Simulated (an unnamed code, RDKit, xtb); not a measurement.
# C2H7OSi: a search for the lowest isomer, part 2 of 2

Given the formula C2H7OSi (odd number of electrons) and nothing else, which arrangement of the atoms is the most stable in the gas at 200 K, and what are its properties?

xtb, the unnamed code and PySCF; isolated molecules. The steps go on from the part before.

### Step 9. Last filter: a higher level

Single points at CCSD(T)/def2-SVP + MP2/def2-TZVPP - MP2/def2-SVP on the refined geometries decide the order.

c958a, CCSD(T)/def2-SVP:

File input.yaml:

```yaml
crystal:
  periodic: [false, false, false]
  atoms:
    - {symbol: C, position_ang: [-2.092302, 0.095132, 1.480106]}
    - {symbol: C, position_ang: [-0.153582, 2.379911, 0.631859]}
    - {symbol: O, position_ang: [-2.361165, 1.686471, -1.013053]}
    - {symbol: Si, position_ang: [-1.947577, 1.785185, 0.617704]}
    - {symbol: H, position_ang: [-3.116485, -0.293724, 1.464097]}
    - {symbol: H, position_ang: [-1.787970, 0.182349, 2.530001]}
    - {symbol: H, position_ang: [-1.439558, -0.643876, 0.995307]}
    - {symbol: H, position_ang: [0.487658, 1.667489, 0.095479]}
    - {symbol: H, position_ang: [-0.055074, 3.355388, 0.145083]}
    - {symbol: H, position_ang: [0.219906, 2.471037, 1.658046]}
    - {symbol: H, position_ang: [-3.271012, 1.409446, -1.191300]}
basis:
  gaussian:
    orbitals: def2-SVP
magnetization:
  spin_polarized: true
  initial_magnetization: 1
correlation:
  method: ccsd_t
  frozen_orbitals: {O: 1, C: 1, Si: 5, H: 0}
scf:
  omitted_lower_state_checks: [cluster_reference]
```

Command:

```bash
$ dft run input.yaml --threads 2 --pin off --max-ram 4350MiB --events-out events.jsonl --progress --plain --runs-dir runs
```

The log of the run (excerpt; [...] marks lines left out):

```text
Warning: RAYON_NUM_THREADS=2 ignored (pool sized by the plan → 2); use --threads N
Functional definition: HF
  name "HF"
[...]
953 factors; integrals over basis functions are off by at most 1.3e-3 eV
[...]
mean field -12066.03928008 eV, -443.4187648876 hartree, gradient 1.6e-6 eV, S^2 0.752711; 0 other end points of the search recorded, 0 dependent functions left out
8 core orbitals not correlated: weight in the atoms' cores, before any rotation towards them, 1.000 or more for the frozen orbitals, at most 0.000 for the correlated occupied ones
reference -12066.03928008 eV, -443.4187648876 hartree; 13, 12 occupied and 74, 75 virtual orbitals, 953 factors
second order -15.23970428 eV of doubles, -0.00000000 eV of singles
cycle   1  -16.03023365 eV  change   -7.9e-1 eV  update   8.6e-2
[...]
cycle  10  -16.51962731 eV  change    1.8e-5 eV  update   2.1e-5
perturbative correction -0.42635540 eV, -0.0156682719 hartree
Total energy: -12082.98526278 eV, -444.0415182656 hartree
Checks for a lower state left out: cluster_reference
```

Run time: 17 s. Hardware: 2 threads of Arm Neoverse V1, shared host; peak memory 0.73 GiB.

### Step 10. c958a at MP2/def2-TZVPP

Edit input.yaml of step 9 so:

```diff
@@ -15,11 +15,4 @@
 basis:
-  gaussian:
-    orbitals: def2-SVP
-magnetization:
-  spin_polarized: true
-  initial_magnetization: 1
-correlation:
-  method: ccsd_t
-  frozen_orbitals: {O: 1, C: 1, Si: 5, H: 0}
-scf:
-  omitted_lower_state_checks: [cluster_reference]
+  gaussian: {orbitals: def2-TZVPP}
+magnetization: {spin_polarized: true, initial_magnetization: 1}
+correlation: {method: mp2, frozen_orbitals: {O: 1, C: 1, Si: 5, H: 0}}
```

Command:

```bash
$ dft run input.yaml --threads 2 --pin off --max-ram 4350MiB --events-out events.jsonl --progress --plain --runs-dir runs
```

The log of the run:

```text
Warning: RAYON_NUM_THREADS=2 ignored (pool sized by the plan → 2); use --threads N
[... 2 set-up lines as earlier in the session ...]
  exchange = exact_x
  correlation = 0
1346 factors; integrals over basis functions are off by at most 1.2e-3 eV
mean field evaluation 1: about -12069.0651 eV, gradient 3.2e1 eV
mean field evaluation 2: about -12069.0689 eV, gradient 3.2e1 eV
mean field evaluation 4: about -12073.9080 eV, gradient 3.6e0 eV
mean field evaluation 8: about -12074.0355 eV, gradient 1.6e-1 eV
mean field -12074.03608146 eV, -443.7126419181 hartree, gradient 3.2e-6 eV, S^2 0.753474; 0 other end points of the search recorded, 0 dependent functions left out
8 core orbitals not correlated: weight in the atoms' cores, before any rotation towards them, 1.000 or more for the frozen orbitals, at most 0.000 for the correlated occupied ones
reference -12074.03608146 eV, -443.7126419181 hartree; 13, 12 occupied and 212, 213 virtual orbitals, 1346 factors
second order -19.11111097 eV of doubles, -0.00000000 eV of singles
Total energy: -12093.14719243 eV, -444.4149622924 hartree
```

Wall time 6 s (2 threads of Arm Neoverse V1, shared host).

### Step 11. c670a at CCSD(T)/def2-SVP

File input.yaml:

```yaml
crystal:
  periodic: [false, false, false]
  atoms:
    - {symbol: C, position_ang: [-1.516002, -0.583296, 1.690823]}
    - {symbol: C, position_ang: [-0.210332, 0.227551, 1.651519]}
    - {symbol: O, position_ang: [-0.686381, 1.446287, -0.892904]}
    - {symbol: Si, position_ang: [0.482152, 0.550647, -0.081733]}
    - {symbol: H, position_ang: [-1.376998, -1.584759, 1.267167]}
    - {symbol: H, position_ang: [-1.877593, -0.705275, 2.719022]}
    - {symbol: H, position_ang: [0.573704, -0.273488, 2.235758]}
    - {symbol: H, position_ang: [-0.361899, 1.210678, 2.121965]}
    - {symbol: H, position_ang: [1.770443, 1.327136, 0.029958]}
    - {symbol: H, position_ang: [-0.467340, 1.699819, -1.800481]}
    - {symbol: H, position_ang: [-2.305508, -0.088022, 1.115826]}
basis:
  gaussian:
    orbitals: def2-SVP
scf:
  omitted_lower_state_checks: [cluster_reference]
magnetization:
  spin_polarized: true
  initial_magnetization: 1
correlation:
  method: ccsd_t
  frozen_orbitals: {O: 1, C: 1, Si: 5, H: 0}
```

Command:

```bash
$ dft run input.yaml --threads 2 --pin off --max-ram 4350MiB --events-out events.jsonl --progress --plain --runs-dir runs
```

The log of the run (excerpt; [...] marks lines left out):

```text
Warning: RAYON_NUM_THREADS=2 ignored (pool sized by the plan → 2); use --threads N
[... 2 set-up lines as earlier in the session ...]
[...]
952 factors; integrals over basis functions are off by at most 1.2e-3 eV
[...]
mean field -12065.58458176 eV, -443.4020550329 hartree, gradient 1.8e-6 eV, S^2 0.752936; 0 other end points of the search recorded, 0 dependent functions left out
8 core orbitals not correlated: weight in the atoms' cores, before any rotation towards them, 1.000 or more for the frozen orbitals, at most 0.000 for the correlated occupied ones
reference -12065.58458176 eV, -443.4020550329 hartree; 13, 12 occupied and 74, 75 virtual orbitals, 952 factors
second order -15.24123453 eV of doubles, -0.00000000 eV of singles
cycle   1  -16.03969640 eV  change   -8.0e-1 eV  update   8.7e-2
[...]
cycle  10  -16.55211620 eV  change    1.5e-5 eV  update   2.0e-5
perturbative correction -0.42927320 eV, -0.0157754991 hartree
Total energy: -12082.56597116 eV, -444.0261095827 hartree
Checks for a lower state left out: cluster_reference
```

Run time: 17 s. Hardware: 2 threads of Arm Neoverse V1, shared host; peak memory 0.73 GiB.

### Step 12. The ranking

Energies in kcal/mol from c958a; G adds the thermal terms to the CCSD(T)/def2-SVP + MP2/def2-TZVPP - MP2/def2-SVP energy. The columns left of the relaxed level are at the tight-binding geometries.

```
label     SMILES     spin  GFN2-xTB  HF/STO-3G  r2SCAN-D4/def2-SVP  B3LYP/6-31G*  HF/def2-SVP  MP2/def2-SVP  CCSD(T)/def2-SVP + MP2/def2-TZVPP - MP2/def2-SVP     G  share at equilibrium     T1
c958a  C[Si](C)O  doublet       0.0        0.0                 0.0           0.0          0.0           0.0                                               0.0   0.0               100.0 %  0.012
c670a   CC[SiH]O  doublet      -4.1       15.8                15.3          11.7         10.5          10.5                                              12.5  12.5               < 0.1 %  0.012
c011b   CC[SiH]O  doublet      -3.7       13.4                13.4          11.8         11.2          10.9                                              12.9  13.0               < 0.1 %  0.012
```

Lowest found: c958a, `C[Si](C)O`, a doublet of point group C1. Bond lengths: C1–Si4 1.903 Å, C2–Si4 1.890 Å, O3–Si4 1.685 Å, C1–H5 1.096 Å, C1–H6 1.097 Å, C1–H7 1.099 Å, C2–H8 1.098 Å, C2–H9 1.095 Å, C2–H10 1.096 Å, O3–H11 0.968 Å. Some angles: C1–Si4–C2 110.4°, C1–Si4–O3 111.6°, C2–Si4–O3 105.0°, Si4–C1–H5 112.3°, Si4–C1–H6 110.0°, Si4–C1–H7 110.6°, Si4–C2–H8 110.3°, Si4–C2–H9 111.3°, Si4–C2–H10 110.9°, Si4–O3–H11 115.2°.

```xyz
11

C    -2.0923    0.0951    1.4801
C    -0.1536    2.3799    0.6319
O    -2.3612    1.6865   -1.0131
Si   -1.9476    1.7852    0.6177
H    -3.1165   -0.2937    1.4641
H    -1.7880    0.1823    2.5300
H    -1.4396   -0.6439    0.9953
H     0.4877    1.6675    0.0955
H    -0.0551    3.3554    0.1451
H     0.2199    2.4710    1.6580
H    -3.2710    1.4094   -1.1913
```

### Step 13. Density, orbitals and dipole (PBE0/def2-TZVPD)

File input.yaml:

```yaml
crystal:
  periodic: [false, false, false]
  atoms:
    - symbol: C
      position_ang: [-2.092302, 0.095132, 1.480106]
    - symbol: C
      position_ang: [-0.153582, 2.379911, 0.631859]
    - symbol: O
      position_ang: [-2.361165, 1.686471, -1.013053]
    - symbol: Si
      position_ang: [-1.947577, 1.785185, 0.617704]
    - symbol: H
      position_ang: [-3.116485, -0.293724, 1.464097]
    - symbol: H
      position_ang: [-1.787970, 0.182349, 2.530001]
    - symbol: H
      position_ang: [-1.439558, -0.643876, 0.995307]
    - symbol: H
      position_ang: [0.487658, 1.667489, 0.095479]
    - symbol: H
      position_ang: [-0.055074, 3.355388, 0.145083]
    - symbol: H
      position_ang: [0.219906, 2.471037, 1.658046]
    - symbol: H
      position_ang: [-3.271012, 1.409446, -1.191300]
basis:
  gaussian:
    orbitals: def2-TZVPD
magnetization:
  spin_polarized: true
  initial_magnetization: 1
hamiltonian:
  xc: {name: PBE0}
output: {forces: true, orbitals: {seedname: orbitals}}
```

Command:

```bash
$ dft run input.yaml --threads 2 --pin off --max-ram 4350MiB --events-out events.jsonl --progress --plain --runs-dir runs
```

The log of the run (excerpt; [...] marks lines left out):

```text
Warning: RAYON_NUM_THREADS=2 ignored (pool sized by the plan → 2); use --threads N
Functional definition: PBE0
  name "PBE0"
[...]
1185 factors; their error is unknown
[...]
mean field -12107.23012610 eV, -444.9325005590 hartree, gradient 3.3e-5 eV, S^2 0.751834; 0 other end points of the search recorded, 0 dependent functions left out
[...]
reference -12107.23017112 eV, -444.9325022131 hartree; 21, 20 occupied and 199, 200 virtual orbitals, 1185 factors
Total energy: -12107.23017112 eV, -444.9325022131 hartree
Atom 0 at    -2.092302     0.095132     1.480106 Å, force    -0.027793     0.170857    -0.091353 eV/Å
Atom 1 at    -0.153582     2.379911     0.631859 Å, force    -0.189357    -0.023353    -0.011732 eV/Å
Atom 2 at    -2.361165     1.686471    -1.013053 Å, force    -0.284710    -0.108361     0.537891 eV/Å
Atom 3 at    -1.947577     1.785185     0.617704 Å, force     0.282653    -0.299120    -0.362151 eV/Å
Atom 4 at    -3.116485    -0.293724     1.464097 Å, force     0.090956     0.072158    -0.016410 eV/Å
Atom 5 at    -1.787970     0.182349     2.530001 Å, force    -0.026227     0.021992    -0.111735 eV/Å
Atom 6 at    -1.439558    -0.643876     0.995307 Å, force    -0.050530     0.112451     0.013285 eV/Å
Atom 7 at     0.487658     1.667489     0.095479 Å, force    -0.097734     0.040533     0.045015 eV/Å
Atom 8 at    -0.055074     3.355388     0.145083 Å, force    -0.037372    -0.087768     0.043202 eV/Å
Atom 9 at     0.219906     2.471037     1.658046 Å, force    -0.070705    -0.018855    -0.095308 eV/Å
Atom 10 at    -3.271012     1.409446    -1.191300 Å, force     0.410818     0.119466     0.049297 eV/Å
Dipole moment:    -0.092023    -0.178315     0.125310 e Å
```

Wall time 8.7 s (2 threads of Arm Neoverse V1, shared host); peak memory 0.63 GiB.

### Step 14. Frequencies after a tight-binding relaxation (GFN2-xTB)

File start.xyz:

```xyz
11
c958a
C     -2.092302     0.095132     1.480106
C     -0.153582     2.379911     0.631859
O     -2.361165     1.686471    -1.013053
Si    -1.947577     1.785185     0.617704
H     -3.116485    -0.293724     1.464097
H     -1.787970     0.182349     2.530001
H     -1.439558    -0.643876     0.995307
H      0.487658     1.667489     0.095479
H     -0.055074     3.355388     0.145083
H      0.219906     2.471037     1.658046
H     -3.271012     1.409446    -1.191300
```

Command:

```bash
$ xtb start.xyz --gfn 2 --ohess tight --uhf 1
```

The log of the run (excerpt; [...] marks lines left out):

```text
* xtb version 6.7.1
[...]
          :  # basis functions                  29          :
[...]
          :  # electrons                        25          :
[...]
          :  Hamiltonian                  GFN2-xTB          :
[...]
          :  net charge                          0          :
          :  unpaired electrons                  1          :
[...]
   *** convergence criteria satisfied after 12 iterations ***
[...]
   *** GEOMETRY OPTIMIZATION CONVERGED AFTER 13 ITERATIONS ***
[...]
   *** convergence criteria satisfied after 3 iterations ***
[...]
         ::                     SUMMARY                     ::
         :::::::::::::::::::::::::::::::::::::::::::::::::::::
         :: total energy             -13.614131408313 Eh    ::
         :: gradient norm              0.000212059133 Eh/a0 ::
         :: HOMO-LUMO gap              3.987488692489 eV    ::
         ::.................................................::
         :: SCC energy               -13.770781856798 Eh    ::
         :: -> isotropic ES            0.035907888155 Eh    ::
         :: -> anisotropic ES          0.001583706540 Eh    ::
         :: -> anisotropic XC          0.004211778692 Eh    ::
         :: -> dispersion             -0.005526106158 Eh    ::
         :: repulsion energy           0.156650448485 Eh    ::
         :: add. restraining           0.000000000000 Eh    ::
         :: total charge              -0.000000000000 e     ::
         :::::::::::::::::::::::::::::::::::::::::::::::::::::
[...]
        13        1.0000           -0.2721653              -7.4060 (HOMO)
        14                         -0.1256279              -3.4185 (LUMO)
[...]
molecular dipole:
                 x           y           z       tot (Debye)
 q only:       -0.545       0.038       0.201
   full:       -0.242      -0.468       0.012       1.339
molecular quadrupole (traceless):
[...]
          | TOTAL ENERGY              -13.614131408315 Eh   |
          | TOTAL ENTHALPY            -13.519682180985 Eh   |
          | TOTAL FREE ENERGY         -13.558329681274 Eh   |
          | GRADIENT NORM               0.000211989700 Eh/α |
[...]
```

### Step 15. The cation at the same geometry (PBE0/def2-TZVPD)

File input.yaml:

```yaml
crystal:
  periodic: [false, false, false]
  atoms:
    - {symbol: C, position_ang: [-2.092302, 0.095132, 1.480106]}
    - {symbol: C, position_ang: [-0.153582, 2.379911, 0.631859]}
    - {symbol: O, position_ang: [-2.361165, 1.686471, -1.013053]}
    - {symbol: Si, position_ang: [-1.947577, 1.785185, 0.617704]}
    - {symbol: H, position_ang: [-3.116485, -0.293724, 1.464097]}
    - {symbol: H, position_ang: [-1.787970, 0.182349, 2.530001]}
    - {symbol: H, position_ang: [-1.439558, -0.643876, 0.995307]}
    - {symbol: H, position_ang: [0.487658, 1.667489, 0.095479]}
    - {symbol: H, position_ang: [-0.055074, 3.355388, 0.145083]}
    - {symbol: H, position_ang: [0.219906, 2.471037, 1.658046]}
    - {symbol: H, position_ang: [-3.271012, 1.409446, -1.191300]}
basis:
  gaussian:
    orbitals: def2-TZVPD
total_charge: 1
hamiltonian:
  xc: {name: PBE0}
```

Command:

```bash
$ dft run input.yaml --threads 2 --pin off --max-ram 4350MiB --events-out events.jsonl --progress --plain --runs-dir runs
```

The log of the run:

```text
Warning: RAYON_NUM_THREADS=2 ignored (pool sized by the plan → 2); use --threads N
[... 2 set-up lines as earlier in the session ...]
  parameter a = 0.25
  parameter kappa = 0.804
  parameter beta = 0.06672455060314922
  exchange = (1 - a)*pbe_x(kappa = kappa, mu = beta*pi^2/3) + a*exact_x
  correlation = pbe_c(beta = beta)
1185 factors; their error is unknown
mean field evaluation 1: about -12078.2679 eV, gradient 1.1e2 eV
mean field evaluation 2: about -12027.8283 eV, gradient 1.7e2 eV
mean field evaluation 4: about -12099.4165 eV, gradient 1.1e1 eV
mean field evaluation 8: about -12099.7343 eV, gradient 3.1e-1 eV
mean field evaluation 16: about -12099.7266 eV, gradient 2.1e-4 eV
mean field -12099.72663551 eV, -444.6567523656 hartree, gradient 1.6e-5 eV, S^2 0.000000; 0 other end points of the search recorded, 0 dependent functions left out
reference -12099.72667168 eV, -444.6567536950 hartree; 20, 20 occupied and 200, 200 virtual orbitals, 1185 factors
Total energy: -12099.72667168 eV, -444.6567536950 hartree
```

Run time: 3.9 s. Hardware: 2 threads of Arm Neoverse V1, shared host.

Difference from the parent: 7.50 eV. Only this spin of the product was run; a higher spin can lie lower.

### Step 16. The anion at the same geometry (PBE0/def2-TZVPD)

Edit input.yaml of step 15 so:

```diff
@@ -17,4 +17,6 @@
     orbitals: def2-TZVPD
-total_charge: 1
+total_charge: -1
 hamiltonian:
   xc: {name: PBE0}
+scf:
+  lower_state_search: off
```

Command:

```bash
$ dft run input.yaml --threads 2 --pin off --max-ram 4350MiB --events-out events.jsonl --progress --plain --runs-dir runs
```

The log of the run (excerpt; [...] marks lines left out):

```text
Warning: RAYON_NUM_THREADS=2 ignored (pool sized by the plan → 2); use --threads N
[... 2 set-up lines as earlier in the session ...]
[...]
1185 factors; their error is unknown
[...]
mean field -12107.42008040 eV, -444.9394812505 hartree, gradient 3.0e-6 eV, S^2 0.000000; 0 other end points of the search recorded, 0 dependent functions left out
reference -12107.42011693 eV, -444.9394825932 hartree; 21, 21 occupied and 199, 199 virtual orbitals, 1185 factors
Total energy: -12107.42011693 eV, -444.9394825932 hartree
Checks for a lower state left out: stability, starts, cluster_reference, orbital_swaps, neighbouring_geometries, increment
```

Run time: 2.5 s. Hardware: 2 threads of Arm Neoverse V1, shared host.

Parent less the species with the added electron: 0.19 eV.

### Step 17. The quartet at the same geometry (PBE0/def2-TZVPD)

Edit input.yaml of step 16 so:

```diff
@@ -15,8 +15,4 @@
 basis:
-  gaussian:
-    orbitals: def2-TZVPD
-total_charge: -1
-hamiltonian:
-  xc: {name: PBE0}
-scf:
-  lower_state_search: off
+  gaussian: {orbitals: def2-TZVPD}
+magnetization: {spin_polarized: true, initial_magnetization: 3}
+hamiltonian: {xc: {name: PBE0}}
```

Command:

```bash
$ dft run input.yaml --threads 2 --pin off --max-ram 4350MiB --events-out events.jsonl --progress --plain --runs-dir runs
```

The log of the run (excerpt; [...] marks lines left out):

```text
Warning: RAYON_NUM_THREADS=2 ignored (pool sized by the plan → 2); use --threads N
[... 7 set-up lines as earlier in the session ...]
1185 factors; their error is unknown
mean field evaluation 1: about -12090.5963 eV, gradient 4.8e1 eV
mean field evaluation 2: about -12083.0785 eV, gradient 6.4e1 eV
mean field evaluation 4: about -12100.0258 eV, gradient 6.7e0 eV
mean field evaluation 8: about -12100.2539 eV, gradient 4.0e-1 eV
mean field evaluation 16: about -12100.2478 eV, gradient 1.1e-2 eV
mean field evaluation 32: about -12100.1218 eV, gradient 4.8e0 eV
mean field -12100.24775882 eV, -444.6759032941 hartree, gradient 3.5e-5 eV, S^2 3.758915; 7 other end points of the search recorded, 0 dependent functions left out
reference -12100.24780968 eV, -444.6759051633 hartree; 22, 19 occupied and 198, 201 virtual orbitals, 1185 factors
Total energy: -12100.24780968 eV, -444.6759051633 hartree
```

Wall time 17 s (2 threads of Arm Neoverse V1, shared host); peak memory 0.64 GiB.

It lies 6.98 eV above the doublet.

### Step 18. Summary of results

The summary covers parts 1 to 2.

| quantity | value |
| --- | --- |
| lowest structure found | C[Si](C)O, doublet, C1 |
| next finalist | CC[SiH]O, doublet, 12.5 kcal/mol higher in G |
| share at equilibrium, among the finalists | 100.0 % |
| funnel | 66 starts, 60 minima at GFN2-xTB, 17 screening runs, 4 relaxed, 3 ranked |
| harmonic wavenumbers, lowest and highest (B3LYP/6-31G*) | 126 and 3795 cm⁻¹ |
| rotational constants, same geometry | 0.2062, 0.1842, 0.11 cm⁻¹ |
| dipole moment (PBE0/def2-TZVPD) | 1.14 D |
| HOMO energy (highest over α and β) (PBE0/def2-TZVPD) | -5.38 eV |
| LUMO energy (lowest over α and β) (PBE0/def2-TZVPD) | -1.66 eV |
| vertical ionisation energy (to the singlet cation) | 7.50 eV |
| vertical electron affinity | 0.19 eV |
| vertical quartet less doublet | +6.98 eV |

**Reading.** `C[Si](C)O` comes out lowest. The margin of 12.5 kcal/mol over the next finalist is beyond the usual error of the last level; it says nothing of structures that weren't ranked. HF/STO-3G, r2SCAN-D4/def2-SVP, B3LYP/6-31G*, HF/def2-SVP and MP2/def2-SVP already put its bonding pattern lowest among the structures in one piece; GFN2-xTB favours the doublet CCO[SiH2] (c471a, not a finalist). 11 minima inside the window were never screened. Lowest found is not proven lowest: the search is finite, and each finalist counts with one conformer. Patterns outside the rules of the enumeration were met only by chance.
